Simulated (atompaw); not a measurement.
# Thulium: generating and testing a PAW (atompaw) potential

Task: generate the file, and judge it by its logarithmic derivatives, its ghosts and its cutoff.

Program: atompaw 4.2.0.5. Reference atom: LDA (PW92), scalar-relativistic, spherical and spin-unpolarised. All values are calculated.

## (1) The atom and the settings

The settings as typed:

```
element                 : thulium (Tm, Z = 69)
type                    : PAW
frozen core             : [Kr] 4d10
valence charge          : 23
reference configuration : 4f12.5 5s2 5p6 5d0.5 6s2 6p0
partial waves           : 5s (bound): rc 2.15 bohr; 6s (bound): rc 2.50 bohr; 5p (bound): rc 2.50 bohr; 6p (bound, empty): rc 2.50 bohr; 5d (bound): rc 2.50 bohr; 5d channel at 1.3 Ry: rc 2.35 bohr; 4f (bound): rc 0.90 bohr; 4f channel at 1.5 Ry: rc 0.90 bohr
local potential         : bessel scheme, radius 2.00 bohr
core correction         : smooth core density matched at 2.15 bohr
augmentation charge     : sinc compensation charge, radius 2.00 bohr; PAW radius 2.50 bohr; waves and projectors: custom polynom vanderbiltortho
```

The nodes and maxima of the atom's own shells, from an earlier all-electron run, set the scale for the radii.

All-electron outer shells of the reference configuration (LDA (PW92), scalar-relativistic, ld1.x):

```json
{"shell": "4p", "level (eV)": "-329.35", "outermost node (bohr)": "0.26", "outermost maximum (bohr)": "0.49"}
{"shell": "4d", "level (eV)": "-175.04", "outermost node (bohr)": "0.24", "outermost maximum (bohr)": "0.50"}
{"shell": "5s", "level (eV)": "-55.73", "outermost node (bohr)": "0.59", "outermost maximum (bohr)": "1.08"}
{"shell": "5p", "level (eV)": "-28.85", "outermost node (bohr)": "0.63", "outermost maximum (bohr)": "1.24"}
{"shell": "4f", "level (eV)": "-6.47", "outermost node (bohr)": "–", "outermost maximum (bohr)": "0.49"}
{"shell": "6s", "level (eV)": "-4.39", "outermost node (bohr)": "1.48", "outermost maximum (bohr)": "3.17"}
{"shell": "5d", "level (eV)": "-1.57", "outermost node (bohr)": "0.71", "outermost maximum (bohr)": "1.97"}
{"shell": "6p", "level (eV)": "-1.32", "outermost node (bohr)": "1.81", "outermost maximum (bohr)": "4.50"}
```

## (2) Generating the potential

Input file Tm.input:

```
Tm 69
LDA-PW scalarrelativistic loggrid 2001 logderivrange -6 5 276
6 6 5 4 0 0
6 1 0
5 2 0.5
4 3 12.5
0 0 0
c
c
c
c
v
v
c
c
c
v
v
c
c
v
v
3
2.50 2.00 2.00 2.15
n
n
y
1.3
n
y
1.5
n
custom polynom vanderbiltortho sinc
bessel
2.15
2.50
2.50
2.50
2.50
2.35
0.90
0.90
PWSCFOUT
UPFDX 0.0125d0 UPFXMIN -7.d0 UPFZMESH 69.d0
END
```

Run with:

```bash
$ atompaw < Tm.input > Tm.log
```

What the program wrote to the file Tm (summary file):

```text
 Completed calculations for Tm (AE)

 Exchange-correlation type: LDA, Perdew-Wang correlation

 Radial integration grid is logarithmic 
 r0 =   9.8597753E-05 h =   6.8032450E-03   n =      2001 rmax =   8.0000000E+01

 Scalar relativistic calculation

 AEatom converged in  84 iterations
   nz     =  69.00
   delta  =       1.534718060456E-14

 All Electron Orbital energies:         
  n  l      occupancy      energy
  1  0      2.0000000E+00 -4.3542364E+03
  2  0      2.0000000E+00 -7.3492589E+02
  3  0      2.0000000E+00 -1.6535449E+02
  4  0      2.0000000E+00 -3.2747320E+01
  5  0      2.0000000E+00 -4.0959570E+00
  6  0      2.0000000E+00 -3.2245224E-01
  2  1      6.0000000E+00 -6.4916283E+02
  3  1      6.0000000E+00 -1.3938868E+02
  4  1      6.0000000E+00 -2.4206793E+01
  5  1      6.0000000E+00 -2.1206515E+00
  6  1      0.0000000E+00 -9.6746437E-02
  3  2      1.0000000E+01 -1.0727469E+02
  4  2      1.0000000E+01 -1.2865471E+01
  5  2      5.0000000E-01 -1.1575421E-01
  4  3      1.2500000E+01 -4.7580288E-01

 Total energy
   Total                    :   -27117.91912831518130

 ---
 Completed calculations for Tm (SC)

 Exchange-correlation type: LDA, Perdew-Wang correlation

 Radial integration grid is logarithmic 
 r0 =   9.8597753E-05 h =   6.8032450E-03   n =      2001 rmax =   8.0000000E+01

 Scalar relativistic calculation

 SCatom converged in   4 iterations
   nz     =  69.00
   delta  =       2.007175543758E-14

 Valence Electron Orbital energies:         
  n  l      occupancy      energy
   5  0      2.0000000E+00 -4.0959570E+00
   6  0      2.0000000E+00 -3.2245224E-01
   5  1      6.0000000E+00 -2.1206515E+00
   6  1      0.0000000E+00 -9.6746436E-02
   5  2      5.0000000E-01 -1.1575421E-01
   4  3      1.2500000E+01 -4.7580288E-01

 Total energy
   Total                    :   -27117.91912828278510
   Valence                  :     -929.51390417098310

 PAW parameters: 
       lmax =            3
         rc =    2.5071254268842398     
        irc =         1492
   rc_shape =    2.0029475398213092     
    rc_vloc =    2.0029475398213092     
    rc_core =    2.1585983729914830     
   Vloc: truncated form - Vps(r)=A.sin(qr)/r for r<rc
   Projector type: polynomial pseudization + Vanderbilt ortho.
   Sinc^2 compensation charge shape zeroed at   2.0029E+00

 Number of basis functions     8
 No.   n  nodes  l      Energy         Cp coeff         Occ
  1    5    4    0   -0.4095957E+01 -0.2331047E+00  0.2000000E+01
  2    6    5    0   -0.3224522E+00  0.1568397E+02  0.2000000E+01
  3    5    3    1   -0.2120651E+01  0.6123936E+01  0.6000000E+01
  4    6    4    1   -0.9674644E-01  0.3657661E+03  0.0000000E+00
  5    5    2    2   -0.1157542E+00 -0.6618740E+02  0.5000000E+00
  6  999    3    2    0.1300000E+01 -0.2258573E+00  0.0000000E+00
  7    4    0    3   -0.4758029E+00 -0.7082196E+00  0.1250000E+02
  8  999    1    3    0.1500000E+01 -0.5942594E+01  0.0000000E+00

 Eigenvalues of overlap operator (in the basis of projectors):
    1        2.98241354E-02
    2        6.24115470E-01
    3        1.97725564E+00
    4        2.18789237E+00
    5        2.64538490E+01
    6        2.85277367E+01
    7        8.68867328E+01
    8        4.93974745E+02

 Orbital leakage outside PAW augmentation regions
   orb  is_core?  %out_of_sphere
   1 0    T           0.00
   2 0    T          -0.00
   3 0    T           0.00
   4 0    T           0.00
   5 0    F           0.79
   6 0    F          84.76
   2 1    T           0.00
   3 1    T           0.00
   4 1    T           0.00
   5 1    F           4.20
   6 1    F          96.39
   3 2    T           0.00
   4 2    T           0.00
   5 2    F          56.95
   4 3    F           0.95

 Summary of PAW energies
   Total valence energy     :   -929.51390499515173
   Smooth energy            :    226.78957406745576
   One center               :  -1156.30347906260749
   Smooth kinetic           :    211.72898929399091
   Vloc energy              :     28.84490019741445
   Smooth exch-corr         :    -22.58874966420162
   One-center xc            :   -530.41439745151774
```

It took 74 s on 1 thread of Intel Xeon Platinum 8488C, shared host.

Partial waves on a coarse radial grid (AE all-electron, PS pseudo):

| r (bohr) | 6p AE | 6p PS |
| --- | --- | --- |
| 0.096 | -0.0161 | -0.0017 |
| 0.192 | -0.0590 | -0.0067 |
| 0.288 | 0.0403 | -0.0147 |
| 0.385 | 0.1024 | -0.0253 |
| 0.481 | 0.0896 | -0.0377 |
| 0.577 | 0.0332 | -0.0510 |
| 0.673 | -0.0351 | -0.0645 |
| 0.769 | -0.0964 | -0.0772 |
| 0.865 | -0.1425 | -0.0882 |
| 0.962 | -0.1717 | -0.0966 |
| 1.058 | -0.1845 | -0.1015 |
| 1.154 | -0.1838 | -0.1024 |
| 1.250 | -0.1721 | -0.0988 |
| 1.346 | -0.1522 | -0.0904 |
| 1.442 | -0.1263 | -0.0773 |
| 1.538 | -0.0961 | -0.0596 |
| 1.635 | -0.0629 | -0.0375 |
| 1.731 | -0.0285 | -0.0120 |
| 1.827 | 0.0065 | 0.0163 |
| 1.923 | 0.0415 | 0.0467 |
| 2.019 | 0.0757 | 0.0781 |
| 2.115 | 0.1090 | 0.1099 |
| 2.212 | 0.1413 | 0.1416 |
| 2.308 | 0.1718 | 0.1719 |
| 2.404 | 0.2008 | 0.2008 |
| 2.500 | 0.2281 | 0.2281 |

## (3) Scattering by logarithmic derivatives

Taken from the files of the generation run. The phase is arctan(r·u′/u) with u = r·R, unwrapped, with energies in Ry. A pole is an energy at which the radial function vanishes at the test radius. The pseudo phase is shifted by a multiple of π to meet the all-electron one at the reference energy. Levels narrower than the energy grid can be missing from the poles. The last column is the largest difference on the grid between −1 and +1 Ry.

```tsv
channel	radius (bohr)	reference (Ry)	poles AE	poles PS	window around the reference with phases within 0.05 rad (Ry)	largest difference near zero (rad)
s	2.51	-0.32	-3.99, 3.93	-3.99, 3.75	the whole range	0.005
p	2.51	-0.10	-1.82	-1.82	the whole range	0.000
d	2.51	-0.12	1.16	1.16	below 4.1	0.000
f	2.51	-0.48	-0.43, 4.74	-0.43, 4.79	the whole range	0.000
```

Phases (rad) along the scan:

| E (Ry) | s AE | s PS | f AE | f PS |
| --- | --- | --- | --- | --- |
| -6.00 | 1.378 | 1.377 | 1.419 | 1.419 |
| -5.52 | 1.361 | 1.361 | 1.413 | 1.413 |
| -5.04 | 1.334 | 1.334 | 1.407 | 1.407 |
| -4.56 | 1.261 | 1.261 | 1.400 | 1.400 |
| -4.08 | -1.408 | -1.408 | 1.392 | 1.392 |
| -3.60 | -1.727 | -1.728 | 1.383 | 1.383 |
| -3.12 | -1.779 | -1.779 | 1.372 | 1.372 |
| -2.64 | -1.817 | -1.817 | 1.359 | 1.359 |
| -2.16 | -1.857 | -1.857 | 1.342 | 1.342 |
| -1.68 | -1.908 | -1.909 | 1.320 | 1.321 |
| -1.20 | -1.984 | -1.984 | 1.288 | 1.288 |
| -0.72 | -2.110 | -2.110 | 1.196 | 1.196 |
| -0.24 | -2.360 | -2.360 | -1.810 | -1.810 |
| 0.24 | -2.937 | -2.938 | -1.915 | -1.915 |
| 0.72 | -3.772 | -3.777 | -2.012 | -2.012 |
| 1.20 | -4.229 | -4.234 | -2.175 | -2.175 |
| 1.68 | -4.431 | -4.436 | -2.540 | -2.540 |
| 2.16 | -4.539 | -4.545 | -3.376 | -3.375 |
| 2.64 | -4.607 | -4.614 | -4.108 | -4.106 |
| 3.12 | -4.654 | -4.662 | -4.409 | -4.407 |
| 3.60 | -4.691 | -4.701 | -4.551 | -4.548 |
| 4.08 | -4.721 | -4.735 | -4.635 | -4.631 |
| 4.56 | -4.748 | -4.768 | -4.694 | -4.689 |

## (4) Plane-wave convergence, by spherical Bessel functions

A separate test, outside the generator: the pseudo-atom's Hamiltonian at the reference potential is diagonalised in spherical Bessel functions j_l(qr) that vanish at 20 bohr, with q² up to the cutoff.

All-electron valence levels (Ry): 5s -4.0960, 6s -0.3225, 5p -2.1207, 6p -0.0967, 5d -0.1158, 4f -0.4758. The lowest levels of each channel (Ry) by cutoff; the last column sums, over occupied levels, occupation times the distance from the level at 400 Ry. A positive value at high cutoff is not a bound level.

| cutoff (Ry) | s #1 | s #2 | p #1 | p #2 | d #1 | f #1 | Σ f·Δε (mRy) |
| --- | --- | --- | --- | --- | --- | --- | --- |
| 8 | -4.0694 | -0.3220 | -2.0775 | -0.0938 | -0.0949 | 0.0980 | 7494.2 |
| 25 | -4.0959 | -0.3224 | -2.1206 | -0.0967 | -0.1157 | 0.0980 | 7171.2 |
| 50 | -4.0960 | -0.3225 | -2.1206 | -0.0967 | -0.1158 | 0.0980 | 7170.5 |
| 100 | -4.0960 | -0.3225 | -2.1206 | -0.0967 | -0.1158 | -0.2234 | 3153.5 |
| 180 | -4.0960 | -0.3225 | -2.1206 | -0.0967 | -0.1158 | -0.4641 | 143.9 |
| 300 | -4.0960 | -0.3225 | -2.1206 | -0.0967 | -0.1158 | -0.4749 | 9.0 |
| 400 | -4.0960 | -0.3225 | -2.1206 | -0.0967 | -0.1158 | -0.4757 | 0.0 |

The sum stays within 10 mRy from 300 Ry and within 1 mRy only somewhere over 300 Ry. The sum leaves out empty levels, which can need more. Ghost test: no level below the all-electron spectrum of its channel (s, p, d, f tested).

## (5) Outcome

| quantity | value |
| --- | --- |
| cutoffs for 10 and 1 mRy, occupied levels | 300 Ry and over 300 Ry |
| bound ghosts | none found |
| largest phase difference near zero energy, channels read | 0.005 rad |
| lowest eigenvalue of the overlap (Bessel basis) | 0.677 (s) |
| share of valence orbitals outside the PAW sphere | 5s 1 %, 6s 85 %, 5p 4 %, 6p 96 %, 5d 57 %, 4f 1 % |
| UPF file | written |

The potential is very hard: the looser tolerance needs 300 Ry. The tighter tolerance needs over 300 Ry, and converged work needs a cutoff nearer that. The slowest occupied level is 4f: taken alone it needs 260 Ry to come within 1 mRy, against 18 Ry for 5p. No bound ghost shows below the valence levels. Near zero energy the phases of the channels with partial waves agree within 0.005 rad.
